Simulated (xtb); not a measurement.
# A workflow on BGeH5 (SMILES [BH2][GeH3]), part 2 of 2

xtb 6.7.1. Earlier steps stand in the parts before.

**3. Rotamer: a structure relaxation at GFN2-xTB (run 2)**

mol.xyz

```xyz
7

B      0.007500    -1.219800     0.268100
Ge     0.048900     0.786100    -0.183400
H      0.076190    -2.017420    -0.618790
H     -0.082300    -1.624640     1.387660
H     -0.601100     1.019700    -1.562200
H     -0.799800     1.566200     0.840700
H      1.452500     1.413700    -0.210300
```

Run with:

```bash
$ xtb mol.xyz -o tight --gfn2 > mol.out 2> xtb.err
```

The program printed:

```text
* xtb version 6.7.1
   ID    Z sym.   atoms
    1    5 B      1
    2   32 Ge     2
    3    1 H      3-7

           -------------------------------------------------
          |                Calculation Setup                |
           -------------------------------------------------

          program call               : xtb mol.xyz -o tight --gfn2
          coordinate file            : mol.xyz
          omp threads                :                     1

           -------------------------------------------------
          |                 G F N 2 - x T B                 |
           -------------------------------------------------

      * Hamiltonian:
        H0-scaling (s, p, d)           1.850000    2.230000    2.230000
        zeta-weighting                 0.500000
      * Dispersion:
        s8                             2.700000
        a1                             0.520000
        a2                             5.000000
        s9                             5.000000
      * Repulsion:
        kExp                           1.500000    1.000000
        rExp                           1.000000
      * Coulomb:
        alpha                          2.000000
        third order                    shell-resolved
        anisotropic                    true
        a3                             3.000000
        a5                             4.000000
        cn-shift                       1.200000
        cn-exp                         4.000000
        max-rad                        5.000000

          ...................................................
          :                      SETUP                      :
          :.................................................:
          :  # basis functions                  19          :
          :  # atomic orbitals                  18          :
          :  # shells                           10          :
          :  # electrons                        12          :
          :  max. iterations                   250          :
          :  Hamiltonian                  GFN2-xTB          :
          :  restarted?                      false          :
          :  GBSA solvation                  false          :
          :  PC potential                    false          :
          :  electronic temp.          300.0000000     K    :
          :  accuracy                    1.0000000          :
          :  -> integral cutoff          0.2500000E+02      :
          :  -> integral neglect         0.1000000E-07      :
          :  -> SCF convergence          0.1000000E-05 Eh   :
          :  -> wf. convergence          0.1000000E-03 e    :
          :  Broyden damping             0.4000000          :
          :  net charge                          0          :
          :  unpaired electrons                  0          :
          ...................................................

 iter      E             dE          RMSdq      gap      omega  full diag
   1     -5.3067047 -0.530670E+01  0.136E+01    4.61       0.0  T
   2     -5.3307305 -0.240258E-01  0.146E+01    0.87       1.0  T
   3     -5.6857113 -0.354981E+00  0.631E+00    2.92       1.0  T
[... 10 lines of this table left out ...]
  14     -5.7035175 -0.887368E-09  0.280E-05    2.77    1351.5  T

   *** convergence criteria satisfied after 14 iterations ***

         #    Occupation            Energy/Eh            Energy/eV
      -------------------------------------------------------------
         1        2.0000           -0.6039500             -16.4343
         2        2.0000           -0.5062114             -13.7747
         3        2.0000           -0.4554945             -12.3946
[... 7 lines of this table left out ...]
        11                          0.0392505               1.0681
       ...                                ...                  ...
        18                          0.9792561              26.6469
      -------------------------------------------------------------
                  HL-Gap            0.1018928 Eh            2.7726 eV
             Fermi-level           -0.3474962 Eh           -9.4559 eV

 SCC (total)                   0 d,  0 h,  0 min,  0.003 sec
 SCC setup                      ...        0 min,  0.000 sec (  2.414%)
 Dispersion                     ...        0 min,  0.000 sec (  0.951%)
 classical contributions        ...        0 min,  0.000 sec (  0.533%)
 integral evaluation            ...        0 min,  0.000 sec ( 11.992%)
 iterations                     ...        0 min,  0.002 sec ( 61.703%)
 molecular gradient             ...        0 min,  0.001 sec ( 20.038%)
 printout                       ...        0 min,  0.000 sec (  2.046%)

[... 3 lines left out ...]
         :: total energy              -5.667028543456 Eh    ::
[... 39 lines left out ...]
          :   energy convergence         0.1000000E-05 Eh   :
          :   grad. convergence          0.8000000E-03 Eh/α :
[... 26 lines left out ...]
 * total energy  :    -5.6670285 Eh     change       -0.4751755E-11 Eh
[... 16 lines left out ...]
 * total energy  :    -5.6705616 Eh     change       -0.3533092E-02 Eh
[... 16 lines left out ...]
 * total energy  :    -5.6703331 Eh     change        0.2285613E-03 Eh
[... 16 lines left out ...]
 * total energy  :    -5.6714662 Eh     change       -0.1133103E-02 Eh
[... 16 lines left out ...]
 * total energy  :    -5.6718969 Eh     change       -0.4307670E-03 Eh
[... 16 lines left out ...]
 * total energy  :    -5.6719582 Eh     change       -0.6129464E-04 Eh
[... 17 lines left out ...]
 * total energy  :    -5.6719591 Eh     change       -0.8203462E-06 Eh
[... 4 lines left out ...]
   *** GEOMETRY OPTIMIZATION CONVERGED AFTER 7 ITERATIONS ***
[... 2 lines left out ...]
 total energy gain   :        -0.0049305 Eh       -3.0939 kcal/mol
[... 15 lines left out ...]
 final structure:
[... 30 lines left out ...]
          |                Final Singlepoint                |
[... 18 lines left out ...]
          :  -> SCF convergence          0.1000000E-05 Eh   :
          :  -> wf. convergence          0.1000000E-03 e    :
[... 10 lines left out ...]
   *** convergence criteria satisfied after 3 iterations ***

         #    Occupation            Energy/Eh            Energy/eV
      -------------------------------------------------------------
         1        2.0000           -0.6065460             -16.5050
         2        2.0000           -0.5127816             -13.9535
         3        2.0000           -0.4591192             -12.4933
[... 7 lines of this table left out ...]
        11                          0.0396051               1.0777
       ...                                ...                  ...
        18                          1.0749417              29.2507
      -------------------------------------------------------------
                  HL-Gap            0.1078081 Eh            2.9336 eV
             Fermi-level           -0.3531702 Eh           -9.6102 eV

 SCC (total)                   0 d,  0 h,  0 min,  0.001 sec
 SCC setup                      ...        0 min,  0.000 sec (  4.407%)
 Dispersion                     ...        0 min,  0.000 sec (  1.280%)
 classical contributions        ...        0 min,  0.000 sec (  0.462%)
 integral evaluation            ...        0 min,  0.000 sec ( 24.282%)
 iterations                     ...        0 min,  0.000 sec ( 24.097%)
 molecular gradient             ...        0 min,  0.001 sec ( 39.799%)
 printout                       ...        0 min,  0.000 sec (  5.069%)

         :::::::::::::::::::::::::::::::::::::::::::::::::::::
         ::                     SUMMARY                     ::
         :::::::::::::::::::::::::::::::::::::::::::::::::::::
         :: total energy              -5.671959059221 Eh    ::
         :: gradient norm              0.000473388304 Eh/a0 ::
         :: HOMO-LUMO gap              2.933607767302 eV    ::
         ::.................................................::
         :: SCC energy                -5.721812667452 Eh    ::
         :: -> isotropic ES            0.016297488470 Eh    ::
         :: -> anisotropic ES          0.002250412578 Eh    ::
         :: -> anisotropic XC          0.000263930123 Eh    ::
         :: -> dispersion             -0.002455344296 Eh    ::
         :: repulsion energy           0.049853608230 Eh    ::
         :: add. restraining           0.000000000000 Eh    ::
         :: total charge              -0.000000000000 e     ::
         :::::::::::::::::::::::::::::::::::::::::::::::::::::

           -------------------------------------------------
          |                Property Printout                |
           -------------------------------------------------

    * Orbital Energies and Occupations

         #    Occupation            Energy/Eh            Energy/eV
      -------------------------------------------------------------
         1        2.0000           -0.6065460             -16.5050
         2        2.0000           -0.5127816             -13.9535
         3        2.0000           -0.4591192             -12.4933
[... 14 lines of this table left out ...]
        18                          1.0749417              29.2507
      -------------------------------------------------------------
                  HL-Gap            0.1078081 Eh            2.9336 eV
             Fermi-level           -0.3531702 Eh           -9.6102 eV

     #   Z          covCN         q      C6AA      α(0)
     1   5 B        2.838     0.246    17.608     7.008
     2  32 Ge       3.774     0.019   171.459    23.503
     3   1 H        0.940    -0.083     4.982     3.489
     4   1 H        0.940    -0.082     4.975     3.487
     5   1 H        0.939    -0.035     3.731     3.020
     6   1 H        0.939    -0.035     3.741     3.024
     7   1 H        0.938    -0.031     3.646     2.985

 Mol. C6AA /au·bohr⁶  :        755.143648
 Mol. C8AA /au·bohr⁸  :      35154.480503
 Mol. α(0) /au        :         46.516028

Wiberg/Mayer (AO) data.
largest (>0.10) Wiberg bond orders for each atom

 ---------------------------------------------------------------------------
     #   Z sym  total        # sym  WBO       # sym  WBO       # sym  WBO
 ---------------------------------------------------------------------------
     1   5 B    3.045 --     3 H    0.988     4 H    0.988     2 Ge   0.877
     2  32 Ge   3.524 --     6 H    0.885     5 H    0.884     1 B    0.877
                             7 H    0.876
     3   1 H    0.993 --     1 B    0.988
     4   1 H    0.993 --     1 B    0.988
     5   1 H    0.999 --     2 Ge   0.884
     6   1 H    0.999 --     2 Ge   0.885
     7   1 H    0.999 --     2 Ge   0.876
 ---------------------------------------------------------------------------

Topologies differ in total number of bonds
Writing topology from bond orders to xtbtopo.mol

molecular dipole:
                 x           y           z       tot (Debye)
 q only:        0.001      -0.234       0.051
   full:        0.004      -0.594       0.129       1.545
molecular quadrupole (traceless):
                xx          xy          yy          xz          yz          zz
 q only:        0.799       0.103      -0.650       0.054       0.128      -0.149
  q+dip:        0.695       0.109      -1.768      -0.064       0.678       1.073
   full:        2.444       0.305      -2.225       0.144       0.506      -0.219

           -------------------------------------------------
          |                Geometry Summary                 |
           -------------------------------------------------

      molecular mass/u    :       88.4782820
   center of mass at/Å    :       -0.0122987       0.4479034      -0.1151294
  moments of inertia/u·Å² :        0.7527298E+01   0.5364864E+02   0.5570152E+02
rotational constants/cm⁻¹ :        0.2239533E+01   0.3142229E+00   0.3026422E+00

 * 6 selected distances

     #   Z          #   Z                                           value/Å
     1   5 B        2  32 Ge                                      1.9951930 (max)
     1   5 B        3   1 H                                       1.1668552 (min)
     1   5 B        4   1 H                                       1.1668577
     2  32 Ge       5   1 H                                       1.4961320
     2  32 Ge       6   1 H                                       1.4955417
     2  32 Ge       7   1 H                                       1.4979740

 * 3 distinct bonds (by element types)

   Z      Z             #   av. dist./Å        max./Å        min./Å
   1 H    5 B           2     1.1668564     1.1668577     1.1668552
   1 H   32 Ge          3     1.4965492     1.4979740     1.4955417
   5 B   32 Ge          1     1.9951930     1.9951930     1.9951930

optimized geometry written to: xtbopt.xyz

           -------------------------------------------------
          | TOTAL ENERGY               -5.671959059221 Eh   |
          | GRADIENT NORM               0.000473388304 Eh/α |
          | HOMO-LUMO GAP               2.933607767302 eV   |
           -------------------------------------------------

------------------------------------------------------------------------
------------------------------------------------------------------------
 total:
 * wall-time:     0 d,  0 h,  0 min,  0.026 sec
 *  cpu-time:     0 d,  0 h,  0 min,  0.026 sec
 * ratio c/w:     1.000 speedup
 SCF:
 * wall-time:     0 d,  0 h,  0 min,  0.003 sec
 *  cpu-time:     0 d,  0 h,  0 min,  0.003 sec
 * ratio c/w:     0.999 speedup
 ANC optimizer:
 * wall-time:     0 d,  0 h,  0 min,  0.015 sec
 *  cpu-time:     0 d,  0 h,  0 min,  0.015 sec
 * ratio c/w:     1.000 speedup
```

Standard error:

```text
normal termination of xtb
```

It took 0.056 s on 1 thread of Intel Xeon Platinum 8488C (Sapphire Rapids), shared host.

The path in brief:

```csv
step,energy from the first frame kept (eV)
0,0.0000
1,-0.0961
2,-0.0899
3,-0.1208
4,-0.1325
5,-0.1341
6,-0.1342
```

After the run. Bond lengths: B1–Ge2 1.995 Å, B1–H3 1.167 Å, B1–H4 1.167 Å, Ge2–H5 1.496 Å, Ge2–H6 1.496 Å, Ge2–H7 1.498 Å. Angles: B1–Ge2–H5 117.1°, B1–Ge2–H6 116.9°, B1–Ge2–H7 112.4°, Ge2–B1–H3 121.0°, Ge2–B1–H4 121.2°, H5–Ge2–H6 103.4°, H5–Ge2–H7 102.6°, H6–Ge2–H7 102.5°, H3–B1–H4 117.8°.

**4. A reaction path at GFN2-xTB (path alp 1.2, path anopt 10, path kpull -0.005, path kpush 0.001) (run 3)**

product.xyz

```xyz
7

B      0.010559    -1.225327     0.256638
Ge    -0.018073     0.722127    -0.176257
H      0.114821    -2.026372    -0.585388
H     -0.043779    -1.600118     1.360329
H     -0.565520     1.115330    -1.511960
H     -0.749897     1.614785     0.774659
H      1.353779     1.323415    -0.196250
```

xtb.inp

```
$path
   nrun=1
   npoint=25
   anopt=10
   kpush=0.001
   kpull=-0.005
   ppull=0.05
   alp=1.2
$end
```

geom.xyz

```xyz
7

B      0.00391    -1.22331     0.26856
Ge     0.04006     0.72292    -0.16994
H     -1.01387    -1.79287     0.31727
H      0.97766    -1.82899     0.48248
H     -0.56488     1.06742    -1.49547
H     -0.75200     1.58157     0.76653
H      1.37042     1.40526    -0.21513
```

Run with:

```bash
$ xtb geom.xyz -I xtb.inp -c 0 --path product.xyz --gfn2 > geom.out
```

The program printed (excerpt; [...] marks lines left out):

```text
* xtb version 6.7.1
[...]
          :  # basis functions                  19          :
[...]
          :  # electrons                        12          :
[...]
          :  Hamiltonian                  GFN2-xTB          :
[...]
          :  net charge                          0          :
          :  unpaired electrons                  0          :
[...]
   *** convergence criteria satisfied after 14 iterations ***
[...]
         ::                     SUMMARY                     ::
         :::::::::::::::::::::::::::::::::::::::::::::::::::::
         :: total energy              -5.671952732663 Eh    ::
         :: gradient norm              0.000086929241 Eh/a0 ::
         :: HOMO-LUMO gap              2.930439464509 eV    ::
         ::.................................................::
         :: SCC energy                -5.721751307029 Eh    ::
         :: -> isotropic ES            0.016301323230 Eh    ::
         :: -> anisotropic ES          0.002249614590 Eh    ::
         :: -> anisotropic XC          0.000265169883 Eh    ::
         :: -> dispersion             -0.002455155948 Eh    ::
         :: repulsion energy           0.049798574366 Eh    ::
         :: add. restraining           0.000000000000 Eh    ::
         :: total charge               0.000000000000 e     ::
         :::::::::::::::::::::::::::::::::::::::::::::::::::::
[...]
         6        2.0000           -0.4071621             -11.0794 (HOMO)
         7                         -0.2994704              -8.1490 (LUMO)
[...]
     #   Z          covCN         q      C6AA      α(0)
     1   5 B        2.838     0.246    17.606     7.007
     2  32 Ge       3.774     0.019   171.459    23.503
     3   1 H        0.940    -0.082     4.961     3.482
     4   1 H        0.940    -0.083     4.995     3.494
     5   1 H        0.938    -0.032     3.672     2.996
     6   1 H        0.938    -0.032     3.672     2.996
     7   1 H        0.939    -0.037     3.778     3.039
[...]
molecular dipole:
                 x           y           z       tot (Debye)
 q only:       -0.009      -0.235       0.053
   full:       -0.012      -0.595       0.134       1.551
molecular quadrupole (traceless):
[...]
          | TOTAL ENERGY               -5.671952732663 Eh   |
          | GRADIENT NORM               0.000086929241 Eh/α |
          | HOMO-LUMO GAP               2.930439464509 eV   |
           -------------------------------------------------
[...]
```

Standard error:

```text
normal termination of xtb
```

Wall time 0.63 s (1 thread of Intel Xeon Platinum 8488C (Sapphire Rapids), shared host).

**5. Outcome**

The summary covers parts 1 to 2.

```
                                       quantity         value
       run 1, GFN2-xTB: total energy at the end   -5.67195 Eh
                 run 1, GFN2-xTB: dipole moment        1.55 D
                   run 1, GFN2-xTB: HOMO energy     -11.08 eV
                   run 1, GFN2-xTB: LUMO energy      -8.15 eV
                 run 1, GFN2-xTB: HOMO–LUMO gap       2.93 eV
             run 1, GFN2-xTB: dispersion energy  -6.45 kJ/mol
run 1, GFN2-xTB: mean polarisability (D4 model)    46.5 bohr³
               rotamer: total energy at the end   -5.67196 Eh
                         rotamer: dipole moment        1.54 D
                           rotamer: HOMO energy     -11.08 eV
                           rotamer: LUMO energy      -8.14 eV
                         rotamer: HOMO–LUMO gap       2.93 eV
                     rotamer: dispersion energy  -6.45 kJ/mol
        rotamer: mean polarisability (D4 model)    46.5 bohr³
```

The optimisation (run 1, GFN2-xTB) took 9 steps and changed the energy by -0.121 eV. The optimisation (rotamer) took 7 steps and changed the energy by -0.134 eV. Mulliken charges (rotamer) run from -0.08 on H3 to +0.25 on B1. Mulliken charges (run 3, GFN2-xTB) run from -0.08 on H4 to +0.25 on B1.
